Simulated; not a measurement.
# W2Se3S: the cost of one run

Computed with an electronic-structure code (DFT PBE, scalar-relativistic, plane waves, PAW, unless a step's input says otherwise).

1 further run of the same task is left out (set aside as unsound or not needed).

### 1 The structure to begin with

It takes space group P-6m2 (No. 187, hexagonal). The conventional cell has a = 4.580 Å, b = 4.580 Å, c = 9.452 Å, α = 90.00°, β = 90.00°, γ = 120.00°. W (site symmetry -6m2) is surrounded by 3 W at 2.64 Å. W (site symmetry -6m2) has 3 W at 2.64 Å and 2 Se at 3.28 Å as nearest neighbours. Se (site symmetry 3m) is surrounded by 4 Se at 2.89 to 3.01 Å and 3 S at 3.01 Å and 1 W at 3.28 Å. Se (site symmetry -6m2) is surrounded by 3 S at 2.64 Å and 6 Se at 3.01 Å. S (site symmetry -6m2) has 9 Se at 2.64 to 3.01 Å as nearest neighbours.

Coordinates:

```cif
data_structure
_symmetry_space_group_name_H-M 'P 1'
_symmetry_Int_Tables_number 1
_cell_length_a 4.5797
_cell_length_b 4.5797
_cell_length_c 9.4521
_cell_angle_alpha 90.000
_cell_angle_beta 90.000
_cell_angle_gamma 120.000
_cell_volume 171.68
loop_
_atom_site_label
_atom_site_type_symbol
_atom_site_fract_x
_atom_site_fract_y
_atom_site_fract_z
_atom_site_occupancy
W1 W 0.66667 0.33333 0.50000 1
W2 W 0.33333 0.66667 0.50000 1
Se1 Se 0.33333 0.66667 0.15267 1
Se2 Se 0.33333 0.66667 0.84733 1
Se3 Se 0.66667 0.33333 0.00000 1
S1 S 0.00000 0.00000 0.00000 1
```

A structure generator made this guess: random cell by space group and Wyckoff sites (P-6m2, No. 187). Lengths come from tabulated atomic sizes and are only a guess.

### 2 A first look at the guess

File input.yaml:

```yaml
crystal:
  lattice:
    - [4.57967439, 0.0, 0.0]
    - [-2.28983719, 3.96611436, 0.0]
    - [0.0, 0.0, 9.45210636]
  atoms:
    - { symbol: W, position: [0.66666667, 0.33333333, 0.5] }
    - { symbol: W, position: [0.33333333, 0.66666667, 0.5] }
    - { symbol: Se, position: [0.33333333, 0.66666667, 0.15267047] }
    - { symbol: Se, position: [0.33333333, 0.66666667, 0.84732953] }
    - { symbol: Se, position: [0.66666667, 0.33333333, 0.0] }
    - { symbol: S, position: [0.0, 0.0, 0.0] }
basis:
  ecutwfc: 420
kpoints:
  mp_grid: { grid: [6, 6, 2] }
hamiltonian:
  xc: pbe
scf:
  occupations: { method: gaussian, width: 0.1 }
  lower_state_search: "off"
output:
  forces: true
  stress: true
  eigenvalues: true
```

Command:

```sh
dft run input.yaml --threads 1 --pin off --max-ram 2560MiB --backend cpu --events-out ev --progress --plain --runs-dir out
```

Q: Estimate wall time and peak memory on 1 thread of Intel Xeon 6975P-C (Granite Rapids), shared host.

About 5 s, with a peak of 0.44 GiB.
